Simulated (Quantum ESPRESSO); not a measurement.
A calculation with Quantum ESPRESSO 7.5 of HfGe (native input, structure typed inline):

Contents of pw.in:

```
&CONTROL
  calculation = 'scf'
  prefix = 'pwscf'
  outdir = './tmp'
  pseudo_dir = './pseudo'
  tprnfor = .true.
  tstress = .true.
  disk_io = 'low'
/
&SYSTEM
  ibrav = 0
  celldm(1) = 8
  nat = 2
  ntyp = 2
  ecutwfc = 60
  ecutrho = 440
  nbnd = 20
  occupations = 'smearing'
  smearing = 'fd'
  degauss = 0.00367493
/
&ELECTRONS
  conv_thr = 4d-10
  electron_maxstep = 120
  mixing_beta = 0.5
/
ATOMIC_SPECIES
Hf   178.4900 Hf-sp.oncvpsp.upf
Ge    72.6300 ge_pbe_v1.4.uspp.F.UPF
CELL_PARAMETERS alat
  0.7605358690962   0.0000000000000   0.0000000000000
  0.0000000000000   0.7605358690962   0.0000000000000
  0.0000000000000   0.0000000000000   0.9704753944783
ATOMIC_POSITIONS crystal
Hf     0.5000000000    0.5000000000    0.0000000000
Ge     0.0000000000    0.0000000000    0.0000000000
K_POINTS automatic
8 8 7 0 0 0
```

Contents of pp_density.in:

```
&INPUTPP
  prefix = 'pwscf'
  outdir = './tmp'
  filplot = 'density.dat'
  plot_num = 0
/
&PLOT
  nfile = 1
  filepp(1) = 'density.dat'
  iflag = 3
  output_format = 6
  fileout = 'density.cube'
/
```

The input pp_potential.in:

```
&INPUTPP
  prefix = 'pwscf'
  outdir = './tmp'
  filplot = 'potential.dat'
  plot_num = 11
/
&PLOT
  nfile = 1
  filepp(1) = 'potential.dat'
  iflag = 3
  output_format = 6
  fileout = 'potential.cube'
/
```

Potentials or basis: SSSP 1.3 efficiency PBE.

Command:

```console
$ OMP_NUM_THREADS=1 pw.x -in pw.in > pw.out
$ OMP_NUM_THREADS=1 pp.x -in pp_density.in > pp_density.out
$ OMP_NUM_THREADS=1 pp.x -in pp_potential.in > pp_potential.out
```

The cell was built by a generator and needn't be a form met in nature.

Write the same calculation in another form: ASE script, structure from a POSCAR.

As run:

File run.py:

```python
import numpy as np
from ase.calculators.espresso import Espresso, EspressoProfile
from ase.io import read

atoms = read('POSCAR')

input_data = {
    'control': {'calculation': 'scf', 'prefix': 'pwscf', 'outdir': './tmp', 'tprnfor': True, 'tstress': True, 'disk_io': 'nowf'},
    'system': {'ecutwfc': 60.0, 'ecutrho': 440.0, 'nbnd': 20, 'occupations': 'smearing', 'smearing': 'fd', 'degauss': 0.00367493},
    'electrons': {'conv_thr': 4e-10, 'electron_maxstep': 120, 'mixing_beta': 0.5},
}
pseudopotentials = {'Hf': 'Hf-sp.oncvpsp.upf', 'Ge': 'ge_pbe_v1.4.uspp.F.UPF'}
profile = EspressoProfile(command='pw.x', pseudo_dir='pseudo')
dft = Espresso(profile=profile, input_data=input_data, pseudopotentials=pseudopotentials, kpts=(8, 8, 7), koffset=(0, 0, 0))
atoms.calc = dft

print(f'energy {atoms.get_potential_energy():.8f} eV')
print('forces (eV/A)')
print(np.round(atoms.get_forces(), 6))
print('stress (eV/A^3, Voigt)')
print(np.round(atoms.get_stress(), 8))
print(f'Fermi level {dft.get_fermi_level():.4f} eV')
```

Contents of POSCAR:

```
HfGe
1.0
    3.2196660000      0.0000000000      0.0000000000
    0.0000000000      3.2196660000      0.0000000000
    0.0000000000      0.0000000000      4.1084277000
Hf Ge
1 1
Direct
    0.5000000000      0.5000000000      0.0000000000
    0.0000000000      0.0000000000      0.0000000000
```

Potentials or basis: SSSP 1.3 efficiency PBE.

Launch:

```sh
$ OMP_NUM_THREADS=1 python run.py
```

Both were run:

|  | native input, structure typed inline | ASE script, structure from a POSCAR |
| --- | --- | --- |
| Pressure | 61.9 GPa | 61.9 GPa |
| Band gap on the k mesh | none (metal or under the smearing width) | none (metal or under the smearing width) |

Keys that steer only the numerical path or the files written may differ.

Caveat: the pressure on the cell as given is tens of GPa.

Timing: of two timed runs behind this (PBE single point; inputs of 2 atoms), the shorter took 45 s of wall time and the longer 47 s, on one thread of Arm Neoverse V1. The hosts were shared, so the times are rough.
